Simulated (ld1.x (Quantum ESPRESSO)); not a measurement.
# Pseudopotential generation for nickel: ultrasoft, LDA (PW92), part 2 of 2

Do these settings give a usable potential? It is generated, then checked for transferability, scattering, ghosts and hardness.

ld1.x (Quantum ESPRESSO) 7.5; LDA (PW92), scalar-relativistic. The steps go on from the part before.

### Step 3. Transferability test

The input, Ni.test.in:

```
 &input
   title='Ni', zed=28., rel=1, dft='PW', iswitch=2,
   config='[Ar] 3d8 4s2 4p0'
 /
 &test
   file_pseudo='Ni.UPF', nconf=10,
   configts(1)='3s2 3p6 3d8 4s2 4p0',
   configts(2)='3s2 3p6 3d8 4s1 4p0',
   configts(3)='3s2 3p6 3d8 4s0 4p0',
   configts(4)='3s2 3p6 3d7 4s0 4p0',
   configts(5)='3s2 3p6 3d8 4s1 4p1',
   configts(6)='3s2 3p6 3d8 4s0 4p2',
   configts(7)='3s2 3p6 3d6 4s0 4p0',
   configts(8)='3s1 3p6 3d8 4s2 4p0',
   configts(9)='3s2 3p6 3d8 4s2 4p0', lsdts(9)=1,
   configts(10)='3s2 3p6 3d8 4s1 4p0', lsdts(10)=1
 /
```

Run with:

```sh
$ ld1.x < Ni.test.in > Ni.test.out
```

Ni.test.out, the pseudopotential blocks, each with the warnings that came before it:

```text
     ---------------------- Testing the pseudopotential ----------------------

     Ni
     scalar relativistic calculation

     atomic number is 28.00   valence charge is 18.00
     dft =PW   lsd =0 sic =0 latt =0  beta=0.20 tr2=1.0E-14
     mesh =1195 r(mesh) =  98.77016 xmin = -7.00 dx = 0.01250

     n l     nl             e AE (Ry)        e PS (Ry)    De AE-PS (Ry)
     1 0     3S   1( 2.00)       -8.12167       -8.12160       -0.00007
     2 1     3P   1( 6.00)       -5.23750       -5.23744       -0.00006
     3 2     3D   1( 8.00)       -0.67180       -0.67176       -0.00004
     2 0     4S   1( 2.00)       -0.43067       -0.43066       -0.00001
     3 1     4P   1( 0.00)       -0.09830       -0.09830       -0.00000

     eps = 5.0E-15  iter =  6

     Etot =   -3036.119779 Ry,   -1518.059890 Ha,  -41308.514002 eV
     Etotps =  -359.535510 Ry,    -179.767755 Ha,   -4891.729822 eV

     Ekin =     109.128801 Ry,      54.564401 Ha,    1484.772981 eV
     Encl =    -693.155118 Ry,    -346.577559 Ha,   -9430.855818 eV
     Ehrt =     299.092219 Ry,     149.546110 Ha,    4069.356953 eV
     Ecxc =     -52.607202 Ry,     -26.303601 Ha,    -715.757450 eV
     (Ecc =     -15.403199 Ry,      -7.701599 Ha,    -209.571197 eV)
     Epseu=     -21.994211 Ry,     -10.997106 Ha,    -299.246489 eV

     ---------------------- End of pseudopotential test ----------------------

     ---------------------- Testing the pseudopotential ----------------------

     Ni
     [...]
     n l     nl             e AE (Ry)        e PS (Ry)    De AE-PS (Ry)
     1 0     3S   1( 2.00)       -8.79713       -8.79740        0.00028
     2 1     3P   1( 6.00)       -5.91373       -5.91388        0.00015
     3 2     3D   1( 8.00)       -1.34235       -1.34252        0.00017
     2 0     4S   1( 1.00)       -0.99266       -0.99265       -0.00001
     3 1     4P   1( 0.00)       -0.57281       -0.57225       -0.00056

     eps = 3.7E-15  iter = 10

     Etot =   -3035.414623 Ry,   -1517.707312 Ha,  -41298.919866 eV
     Etotps =  -358.830305 Ry,    -179.415153 Ha,   -4882.135016 eV
     dEtot_ae =       0.705156 Ry
     dEtot_ps =       0.705205 Ry,   Delta E=      -0.000049 Ry

     [...]
     ---------------------- End of pseudopotential test ----------------------

     ---------------------- Testing the pseudopotential ----------------------

     Ni
     [...]
     n l     nl             e AE (Ry)        e PS (Ry)    De AE-PS (Ry)
     1 0     3S   1( 2.00)       -9.57527       -9.57693        0.00166
     2 1     3P   1( 6.00)       -6.69241       -6.69358        0.00117
     3 2     3D   1( 8.00)       -2.11016       -2.11108        0.00091
     2 0     4S   1( 0.00)       -1.60490       -1.60520        0.00029
     3 1     4P   1( 0.00)       -1.10631       -1.10361       -0.00270

     eps = 3.3E-15  iter =  9

     Etot =   -3034.117141 Ry,   -1517.058571 Ha,  -41281.266723 eV
     Etotps =  -357.532591 Ry,    -178.766295 Ha,   -4864.478710 eV
     dEtot_ae =       2.002638 Ry
     dEtot_ps =       2.002920 Ry,   Delta E=      -0.000282 Ry

     [...]
     ---------------------- End of pseudopotential test ----------------------

     ---------------------- Testing the pseudopotential ----------------------

     Ni
     [...]
     n l     nl             e AE (Ry)        e PS (Ry)    De AE-PS (Ry)
     1 0     3S   1( 2.00)      -11.03059      -11.03553        0.00494
     2 1     3P   1( 6.00)       -8.13176       -8.13494        0.00318
     3 2     3D   1( 7.00)       -3.48316       -3.48325        0.00009
     2 0     4S   1( 0.00)       -2.46586       -2.46876        0.00291
     3 1     4P   1( 0.00)       -1.86613       -1.85523       -0.01090  !

     eps = 1.5E-16  iter =  9

     Etot =   -3031.338647 Ry,   -1515.669324 Ha,  -41243.463385 eV
     Etotps =  -354.753224 Ry,    -177.376612 Ha,   -4826.663498 eV
     dEtot_ae =       4.781132 Ry
     dEtot_ps =       4.782287 Ry,   Delta E=      -0.001154 Ry

     [...]
     ---------------------- End of pseudopotential test ----------------------

     ---------------------- Testing the pseudopotential ----------------------

     Ni
     [...]
     n l     nl             e AE (Ry)        e PS (Ry)    De AE-PS (Ry)
     1 0     3S   1( 2.00)       -8.26601       -8.27330        0.00728  !
     2 1     3P   1( 6.00)       -5.38211       -5.38800        0.00589  !
     3 2     3D   1( 8.00)       -0.81255       -0.81564        0.00309
     2 0     4S   1( 1.00)       -0.52208       -0.52433        0.00225
     3 1     4P   1( 1.00)       -0.16599       -0.16478       -0.00121

     eps = 4.3E-15  iter = 10

     Etot =   -3035.775928 Ry,   -1517.887964 Ha,  -41303.835667 eV
     Etotps =  -359.190159 Ry,    -179.595080 Ha,   -4887.031082 eV
     dEtot_ae =       0.343851 Ry
     dEtot_ps =       0.345351 Ry,   Delta E=      -0.001500 Ry

     [...]
     ---------------------- End of pseudopotential test ----------------------

     ---------------------- Testing the pseudopotential ----------------------

     Ni
     [...]
     n l     nl             e AE (Ry)        e PS (Ry)    De AE-PS (Ry)
     1 0     3S   1( 2.00)       -8.38872       -8.41263        0.02391  !
     2 1     3P   1( 6.00)       -5.50492       -5.52553        0.02061  !
     3 2     3D   1( 8.00)       -0.93121       -0.94497        0.01376  !
     2 0     4S   1( 0.00)       -0.59409       -0.60288        0.00879  !
     3 1     4P   1( 2.00)       -0.21610       -0.21472       -0.00138

     eps = 8.9E-15  iter = 14

     Etot =   -3035.408608 Ry,   -1517.704304 Ha,  -41298.838027 eV
     Etotps =  -358.816261 Ry,    -179.408130 Ha,   -4881.943932 eV
     dEtot_ae =       0.711171 Ry
     dEtot_ps =       0.719250 Ry,   Delta E=      -0.008079 Ry

     [...]
     ---------------------- End of pseudopotential test ----------------------

     Warning: n=3, l=2 expected 0 nodes, found 1
     ---------------------- Testing the pseudopotential ----------------------

     Ni
     [...]
     n l     nl             e AE (Ry)        e PS (Ry)    De AE-PS (Ry)
     1 0     3S   1( 2.00)      -12.68138      -12.69317        0.01179  !
     2 1     3P   1( 6.00)       -9.76275       -9.76992        0.00717  !
     3 2     3D   1( 6.00)       -5.05553       -5.05286       -0.00267
     2 0     4S   1( 0.00)       -3.43032       -3.44157        0.01125  !
     3 1     4P   1( 0.00)       -2.74019       -2.69942       -0.04077  !

     eps = 1.2E-15  iter =  9

     Etot =   -3027.084962 Ry,   -1513.542481 Ha,  -41185.589047 eV
     Etotps =  -350.500459 Ry,    -175.250230 Ha,   -4768.801687 eV
     dEtot_ae =       9.034818 Ry
     dEtot_ps =       9.035051 Ry,   Delta E=      -0.000234 Ry

     [...]
     ---------------------- End of pseudopotential test ----------------------

     ---------------------- Testing the pseudopotential ----------------------

     Ni
     [...]
     n l     nl             e AE (Ry)        e PS (Ry)    De AE-PS (Ry)
     1 0     3S   1( 1.00)       -9.40128       -9.40243        0.00115
     2 1     3P   1( 6.00)       -6.50157       -6.49914       -0.00243
     3 2     3D   1( 8.00)       -1.85855       -1.85837       -0.00017
     2 0     4S   1( 2.00)       -1.13021       -1.13103        0.00083
     3 1     4P   1( 0.00)       -0.66269       -0.65335       -0.00934  !

     eps = 9.9E-15  iter = 10

     Etot =   -3027.383402 Ry,   -1513.691701 Ha,  -41189.649537 eV
     Etotps =  -350.796881 Ry,    -175.398440 Ha,   -4772.834705 eV
     dEtot_ae =       8.736377 Ry
     dEtot_ps =       8.738630 Ry,   Delta E=      -0.002253 Ry

     [...]
     ---------------------- End of pseudopotential test ----------------------

     ---------------------- Testing the pseudopotential ----------------------

     Ni
     [...]
     n l     nl             e AE (Ry)        e PS (Ry)    De AE-PS (Ry)
     1 0     3S   1( 1.00)       -8.19338       -8.19645        0.00307
     2 1     3P   1( 3.00)       -5.30740       -5.31008        0.00268
     3 2     3D   1( 5.00)       -0.73429       -0.73589        0.00160
     2 0     4S   1( 1.00)       -0.44270       -0.44217       -0.00053
     3 1     4P   1( 0.00)       -0.10247       -0.10341        0.00094
     1 0     3S   2( 1.00)       -8.03231       -8.02842       -0.00389
     2 1     3P   2( 3.00)       -5.15063       -5.14732       -0.00331
     3 2     3D   2( 3.00)       -0.59575       -0.59387       -0.00188
     2 0     4S   2( 1.00)       -0.41766       -0.41811        0.00044
     3 1     4P   2( 0.00)       -0.09433       -0.09362       -0.00071

     eps = 8.2E-15  iter = 14

     Etot =   -3036.189067 Ry,   -1518.094534 Ha,  -41309.456715 eV
     Etotps =  -359.606539 Ry,    -179.803269 Ha,   -4892.696209 eV
     dEtot_ae =      -0.069288 Ry
     dEtot_ps =      -0.071028 Ry,   Delta E=       0.001740 Ry

     [...]
     ---------------------- End of pseudopotential test ----------------------

     ---------------------- Testing the pseudopotential ----------------------

     Ni
     [...]
     n l     nl             e AE (Ry)        e PS (Ry)    De AE-PS (Ry)
     1 0     3S   1( 1.00)       -8.86336       -8.86650        0.00314
     2 1     3P   1( 3.00)       -5.97883       -5.98146        0.00262
     3 2     3D   1( 5.00)       -1.40565       -1.40734        0.00169
     2 0     4S   1( 1.00)       -1.03446       -1.03405       -0.00041
     3 1     4P   1( 0.00)       -0.60439       -0.60534        0.00095
     1 0     3S   2( 1.00)       -8.69945       -8.69658       -0.00286
     2 1     3P   2( 3.00)       -5.81757       -5.81515       -0.00242
     3 2     3D   2( 3.00)       -1.24904       -1.24781       -0.00124
     2 0     4S   2( 0.00)       -0.92564       -0.92619        0.00055
     3 1     4P   2( 0.00)       -0.52029       -0.51888       -0.00141

     eps = 8.1E-16  iter = 15

     Etot =   -3035.519500 Ry,   -1517.759750 Ha,  -41300.346790 eV
     Etotps =  -358.936412 Ry,    -179.468206 Ha,   -4883.578666 eV
     dEtot_ae =       0.600279 Ry
     dEtot_ps =       0.599099 Ry,   Delta E=       0.001180 Ry

     [...]
     ---------------------- End of pseudopotential test ----------------------
```

The tests as a table, with energies relative to 3s2 3p6 3d8 4s2 4p0. Spin-polarised rows fill open shells by Hund's rule and count from the unpolarised reference. A star marks tests that logged a warning.

```tsv
valence configuration	charge	ΔE all-electron (eV)	error AE − PS (meV)
3s2 3p6 3d8 4s1 4p0	+1	9.594	-0.7
3s2 3p6 3d8 4s0 4p0	+2	27.247	-3.8
3s2 3p6 3d7 4s0 4p0	+3	65.051	-16
3s2 3p6 3d8 4s1 4p1	0	4.678	-20
3s2 3p6 3d8 4s0 4p2	0	9.676	-110
3s2 3p6 3d6 4s0 4p0 *	+4	122.925	-3.2
3s1 3p6 3d8 4s2 4p0	+1	118.864	-31
3s2 3p6 3d8 4s2 4p0 (spin-polarised)	0	-0.943	+24
3s2 3p6 3d8 4s1 4p0 (spin-polarised)	+1	8.167	+16
```

### Step 4. Does it scatter like the atom?

Taken from the files of the generation run. The phase is arctan(r·u′/u) with u = r·R, unwrapped, with energies in Ry. A pole is an energy at which the radial function vanishes at the test radius. The pseudo phase is shifted by a multiple of π to meet the all-electron one at the reference energy. Levels narrower than the energy grid can be missing from the poles. The last column is the largest difference on the grid between −1 and +1 Ry.

| channel | radius (bohr) | reference (Ry) | poles AE | poles PS | window around the reference with phases within 0.05 rad (Ry) | largest difference near zero (rad) |
| --- | --- | --- | --- | --- | --- | --- |
| s | 1.65 | -0.43 | -7.92 | -7.92 | the whole range | 0.002 |
| p | 1.65 | -0.10 | -4.92 | -4.92 | below 2.4 | 0.001 |
| d | 1.65 | -0.67 | 0.04 | 0.04 | the whole range | 0.000 |

Phases (rad) along the scan:

```
E (Ry)    s AE    s PS    p AE    p PS
-10.00   1.321   1.321   1.355   1.354
 -9.52   1.296   1.296   1.347   1.346
 -9.04   1.245   1.245   1.338   1.336
 -8.56   1.039   1.038   1.327   1.325
 -8.08  -1.415  -1.415   1.313   1.311
 -7.60  -1.679  -1.679   1.294   1.292
 -7.12  -1.738  -1.738   1.268   1.266
 -6.64  -1.768  -1.768   1.225   1.222
 -6.16  -1.790  -1.790   1.131   1.128
 -5.68  -1.809  -1.810   0.700   0.694
 -5.20  -1.828  -1.828  -1.343  -1.343
 -4.72  -1.847  -1.847  -1.639  -1.640
 -4.24  -1.867  -1.867  -1.722  -1.723
 -3.76  -1.890  -1.890  -1.768  -1.769
 -3.28  -1.916  -1.917  -1.801  -1.802
 -2.80  -1.947  -1.948  -1.830  -1.831
 -2.32  -1.985  -1.986  -1.858  -1.859
 -1.84  -2.033  -2.033  -1.888  -1.889
 -1.36  -2.094  -2.094  -1.922  -1.923
 -0.88  -2.176  -2.176  -1.962  -1.962
 -0.40  -2.291  -2.291  -2.010  -2.010
  0.08  -2.459  -2.459  -2.072  -2.072
  0.56  -2.707  -2.708  -2.154  -2.154
  1.04  -3.056  -3.059  -2.267  -2.270
  1.52  -3.457  -3.464  -2.433  -2.441
  2.00  -3.805  -3.814  -2.679  -2.702
  2.48  -4.053  -4.062  -3.028  -3.079
  2.96  -4.220  -4.229  -3.436  -3.513
  3.44  -4.334  -4.344  -3.791  -3.874
  3.92  -4.417  -4.427  -4.043  -4.121
  4.40  -4.478  -4.489  -4.213  -4.283
  4.88  -4.526  -4.537  -4.329  -4.394
```

### Step 5. Plane-wave convergence, by spherical Bessel functions

A separate test, outside the generator: the pseudo-atom's Hamiltonian at the reference potential is diagonalised in spherical Bessel functions j_l(qr) that vanish at 20 bohr, with q² up to the cutoff.

All-electron valence levels (Ry): 3s -8.1217, 4s -0.4307, 3p -5.2375, 4p -0.0983, 3d -0.6718. The lowest levels of each channel (Ry) by cutoff; the last column sums, over occupied levels, occupation times the distance from the level at 400 Ry. A positive value at high cutoff is not a bound level.

```
cutoff (Ry)     s #1     s #2     p #1     p #2     d #1    f #1  Σ f·Δε (mRy)
          8  -6.9250  -0.2806  -4.1635  -0.0302   0.0643  0.1143       15029.2
         15  -7.8012  -0.3508  -5.0620  -0.0510   0.0640  0.1143        7742.2
         25  -8.0752  -0.3892  -5.2200  -0.0605   0.0633  0.1143        6164.2
         35  -8.1174  -0.4094  -5.2363  -0.0700   0.0599  0.1143        5914.3
         50  -8.1209  -0.4271  -5.2370  -0.0925  -0.2457  0.1143        3423.0
         70  -8.1215  -0.4307  -5.2375  -0.0977  -0.5820  0.1143         721.7
        100  -8.1217  -0.4308  -5.2375  -0.0983  -0.6684  0.1143          29.2
        120  -8.1217  -0.4308  -5.2376  -0.0983  -0.6707  0.1143          10.5
        140  -8.1217  -0.4309  -5.2376  -0.0983  -0.6710  0.1143           8.5
        180  -8.1217  -0.4309  -5.2376  -0.0983  -0.6718  0.1143           1.5
        200  -8.1217  -0.4309  -5.2376  -0.0983  -0.6719  0.1143           1.0
        260  -8.1217  -0.4309  -5.2376  -0.0983  -0.6720  0.1143           0.4
        400  -8.1217  -0.4309  -5.2376  -0.0983  -0.6720  0.1143           0.0
```

The sum stays within 10 mRy from 140 Ry and within 1 mRy from 200 Ry. The sum leaves out empty levels, which can need more. Ghost test: no level below the all-electron spectrum of its channel (s, p, d, f tested).

### Step 6. Summary of results

What follows sums up all 2 parts.

| quantity | value |
| --- | --- |
| cutoffs for 10 and 1 mRy, occupied levels | 140 Ry and 200 Ry |
| bound ghosts | none found |
| largest test error (AE − PS), unpolarised tests | -110 meV, for 3s2 3p6 3d8 4s0 4p2 |
| largest phase difference near zero energy, channels read | 0.002 rad |
| lowest eigenvalue of the overlap (Bessel basis) | 0.100 (p) |
| density cutoff estimated by the generator | 723 Ry |

**Reading.** The worst unpolarised test, 3s2 3p6 3d8 4s0 4p2, is off by 110 meV on 9.7 eV; by total energies transferability rates as poor. By its cutoff, 140 Ry for the looser tolerance, it is very hard. The slowest occupied level is 3d: taken alone it needs 160 Ry to come within 1 mRy, against 60 Ry for 4s. No bound ghost shows below the valence levels. Near zero energy the phases of the channels with partial waves agree within 0.002 rad. All of this concerns the isolated atom, not yet a solid.

Timing: the run behind this needed 2.8 s of wall time on one thread of Intel Xeon 6975P-C. The machine was shared, so the time is rough.
